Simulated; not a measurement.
# RbSb2: single points about a listed cell

How do energy, forces, pressure and gap of RbSb2 change under moves of single atoms, random distortions, further strains and shifts? Each case is one self-consistent run.

Program: an electronic-structure code. Level of theory: DFT PBE, scalar-relativistic, plane waves, PAW. These are calculated values, not measurements.

1 further run of the same task is left out (it didn't finish).

## Step 1: The system as given

It takes space group C2/m (No. 12, monoclinic). Conventional cell: a = 14.140 Å, b = 4.202 Å, c = 8.723 Å, α = 90.00°, β = 105.47°, γ = 90.00°. Around Rb (site symmetry m) lie 8 Sb at 3.85 to 3.99 Å and 2 Rb at 4.20 Å. Sb (site symmetry m) has 2 Sb at 2.85 Å as nearest neighbours. Around Sb (site symmetry m) lie 3 Sb at 2.85 to 2.86 Å.

Coordinates:

```cif
data_structure
_symmetry_space_group_name_H-M 'C2/m'
_symmetry_Int_Tables_number 12
_cell_length_a 14.1401
_cell_length_b 4.2024
_cell_length_c 8.7225
_cell_angle_alpha 90.000
_cell_angle_beta 105.469
_cell_angle_gamma 90.000
_cell_volume 499.53
loop_
_atom_site_label
_atom_site_type_symbol
_atom_site_symmetry_multiplicity
_atom_site_Wyckoff_symbol
_atom_site_fract_x
_atom_site_fract_y
_atom_site_fract_z
_atom_site_occupancy
Rb1 Rb 4 i 0.83349 0.00000 0.30051 1
Sb1 Sb 4 i 0.56322 0.00000 0.31314 1
Sb2 Sb 4 i 0.90541 0.00000 0.88859 1
```

The structure comes from the Materials Project (structure only).

## Step 2: A single atom displaced

Against the listed cell: atom 3 (Sb) moved by 0.23 Å.

The input, input.yaml:

```yaml
crystal:
  lattice:
    - [7.0700457525, -2.101182195, 0.0]
    - [7.0700457525, 2.101182195, 0.0]
    - [-2.3264216322, 0.0, 8.4065701793]
  atoms:
    - { symbol: Rb, position: [0.83349037, 0.83349037, 0.30050652] }
    - { symbol: Rb, position: [0.16650963, 0.16650963, 0.69949348] }
    - { symbol: Sb, position: [0.5791349825, 0.5791349825, 0.31313777] }
    - { symbol: Sb, position: [0.9054108, 0.9054108, 0.88859418] }
    - { symbol: Sb, position: [0.09458921, 0.09458921, 0.11140582] }
    - { symbol: Sb, position: [0.43677722, 0.43677722, 0.68686223] }
basis:
  ecutwfc: 420
kpoints:
  mp_grid: { grid: [10, 10, 4] }
hamiltonian:
  xc: pbe
scf:
  occupations: { method: gaussian, width: 0.05 }
output:
  forces: true
  stress: true
  eigenvalues: true
```

## Step 3: A distortion of lower symmetry

The input, input.yaml:

```yaml
crystal:
  lattice:
    - [6.852853947, -1.9368907592, 0.0503387258]
    - [6.852853947, 1.9368907592, 0.0503387258]
    - [-2.19509918, 0.0, 8.3424248701]
  atoms:
    - { symbol: Rb, position: [0.8255135845, 0.8255135845, 0.280287147] }
    - { symbol: Rb, position: [0.1621712707, 0.1621712707, 0.7047574145] }
    - { symbol: Sb, position: [0.5802797103, 0.5802797103, 0.3326989116] }
    - { symbol: Sb, position: [0.8788276586, 0.8788276586, 0.88237675] }
    - { symbol: Sb, position: [0.1117791603, 0.1117791603, 0.1370477312] }
    - { symbol: Sb, position: [0.4414286257, 0.4414286257, 0.6628320458] }
basis:
  ecutwfc: 420
kpoints:
  mp_grid: { grid: [10, 10, 4] }
hamiltonian:
  xc: pbe
scf:
  occupations: { method: gaussian, width: 0.05 }
output:
  forces: true
  stress: true
  eigenvalues: true
```

## Step 4: One atom moved

The input, input.yaml:

```yaml
crystal:
  lattice:
    - [7.0700457525, -2.101182195, 0.0]
    - [7.0700457525, 2.101182195, 0.0]
    - [-2.3264216322, 0.0, 8.4065701793]
  atoms:
    - { symbol: Rb, position: [0.83349037, 0.83349037, 0.30050652] }
    - { symbol: Rb, position: [0.16650963, 0.16650963, 0.69949348] }
    - { symbol: Sb, position: [0.56322278, 0.56322278, 0.31313777] }
    - { symbol: Sb, position: [0.9054108, 0.9054108, 0.88859418] }
    - { symbol: Sb, position: [0.100954091, 0.100954091, 0.11140582] }
    - { symbol: Sb, position: [0.43677722, 0.43677722, 0.68686223] }
basis:
  ecutwfc: 420
kpoints:
  mp_grid: { grid: [10, 10, 4] }
hamiltonian:
  xc: pbe
scf:
  occupations: { method: gaussian, width: 0.05 }
output:
  forces: true
  stress: true
  eigenvalues: true
```

## Step 5: One atom moved

The input, input.yaml:

```yaml
crystal:
  lattice:
    - [7.0700457525, -2.101182195, 0.0]
    - [7.0700457525, 2.101182195, 0.0]
    - [-2.3264216322, 0.0, 8.4065701793]
  atoms:
    - { symbol: Rb, position: [0.83349037, 0.83349037, 0.30050652] }
    - { symbol: Rb, position: [0.1627729593, 0.196358814, 0.7186975069] }
    - { symbol: Sb, position: [0.56322278, 0.56322278, 0.31313777] }
    - { symbol: Sb, position: [0.9054108, 0.9054108, 0.88859418] }
    - { symbol: Sb, position: [0.09458921, 0.09458921, 0.11140582] }
    - { symbol: Sb, position: [0.43677722, 0.43677722, 0.68686223] }
basis:
  ecutwfc: 420
kpoints:
  mp_grid: { grid: [10, 10, 4] }
hamiltonian:
  xc: pbe
scf:
  occupations: { method: gaussian, width: 0.05 }
output:
  forces: true
  stress: true
  eigenvalues: true
  populations: true
```

## Step 6: One atom moved

input.yaml, as its differences from that of step 5:

```diff
@@ -7,3 +7,3 @@
     - { symbol: Rb, position: [0.83349037, 0.83349037, 0.30050652] }
-    - { symbol: Rb, position: [0.1627729593, 0.196358814, 0.7186975069] }
+    - { symbol: Rb, position: [0.16650963, 0.16650963, 0.69949348] }
     - { symbol: Sb, position: [0.56322278, 0.56322278, 0.31313777] }
@@ -11,3 +11,3 @@
     - { symbol: Sb, position: [0.09458921, 0.09458921, 0.11140582] }
-    - { symbol: Sb, position: [0.43677722, 0.43677722, 0.68686223] }
+    - { symbol: Sb, position: [0.4376579238, 0.4376579238, 0.692215186] }
 basis:
@@ -24,2 +24 @@
   eigenvalues: true
-  populations: true
```

## Step 7: A random distortion, cell strained

The input, input.yaml:

```yaml
crystal:
  lattice:
    - [6.9681886333, -2.0045077287, 0.0541976614]
    - [6.9863848711, 2.0657343249, 0.059912877]
    - [-2.228057959, 0.0013595298, 8.2217661957]
  atoms:
    - { symbol: Rb, position: [0.8106673543, 0.8749073808, 0.3024323946] }
    - { symbol: Rb, position: [0.1355229796, 0.1899542423, 0.6872590018] }
    - { symbol: Sb, position: [0.5601389412, 0.5514105215, 0.3057590176] }
    - { symbol: Sb, position: [0.8885377593, 0.9250029455, 0.9000685385] }
    - { symbol: Sb, position: [0.1331312179, 0.0568931837, 0.1155371125] }
    - { symbol: Sb, position: [0.4719995738, 0.4018343115, 0.6889451246] }
basis:
  ecutwfc: 420
kpoints:
  mp_grid: { grid: [10, 10, 4] }
hamiltonian:
  xc: pbe
scf:
  occupations: { method: gaussian, width: 0.05 }
output:
  forces: true
  stress: true
  eigenvalues: true
```

## Step 8: A change within a subgroup

The input, input.yaml:

```yaml
crystal:
  lattice:
    - [7.5154586349, -2.2529505849, 0.4242027451]
    - [7.5154586349, 2.2529505849, 0.4242027451]
    - [-1.9685919843, 0.0, 8.1429879712]
  atoms:
    - { symbol: Rb, position: [0.8473151602, 0.8212775811, 0.3007653957] }
    - { symbol: Rb, position: [0.1787224189, 0.1526848398, 0.6992346043] }
    - { symbol: Sb, position: [0.5492010946, 0.5725523329, 0.31012179] }
    - { symbol: Sb, position: [0.9014566259, 0.9041429666, 0.8815599604] }
    - { symbol: Sb, position: [0.0958570434, 0.0985433841, 0.1184400396] }
    - { symbol: Sb, position: [0.4274476671, 0.4507989054, 0.68987821] }
basis:
  ecutwfc: 420
kpoints:
  mp_grid: { grid: [10, 10, 4] }
hamiltonian:
  xc: pbe
scf:
  occupations: { method: gaussian, width: 0.05 }
output:
  forces: true
  stress: true
  eigenvalues: true
```

Q: Predict the outcome of this session. Wanted: for each run, case; energy; pressure; largest force.

The runs gave:

```
step                                case  energy (meV/atom)  pressure (GPa)  largest force (eV/Å)  gap on the mesh (eV)
   2             a single atom displaced               +0.0             1.0                  0.99                  0.29
   3      a distortion of lower symmetry             +208.9             3.1                  2.22                  0.00
   4                      one atom moved              -11.8             0.2                  0.45                  0.29
   5                      one atom moved               -9.0             0.6                  0.29                  0.33
   6                      one atom moved              -12.3             0.7                  0.44                  0.31
   7  a random distortion, cell strained            timeout                                                            
   8          a change within a subgroup              +51.2            -1.1                  0.86                  0.00
```

Energies are counted from step 2, with the smearing taken to zero. A gap of 0.00 means none on the mesh at this level.

Among the distorted cells of the listed formula and level the largest force, 2.22 eV/Å, acts on Sb5 in step 3. The pressure is 3.1 GPa in the smallest cell and -1.1 GPa in the largest; between them shape and moved atoms count too. Among the distorted cells of the listed formula and level the gap runs from none (metal) to 0.33 eV. These runs have no spin-orbit coupling; with Sb it would split and shift bands.

The gaps are Kohn-Sham values of a semilocal functional, not quasiparticle or optical gaps. Such gaps usually fall short of the measured ones; spin-orbit coupling, left out here, narrows gaps with Sb, so the two errors partly cancel.

Timing: 7 timed runs behind this (inputs of 6 atoms; 1 unconverged or failed) lasted 56 s to 2.9 min of wall time each (median 68 s), on one thread (processor not recorded). The program was a development build.
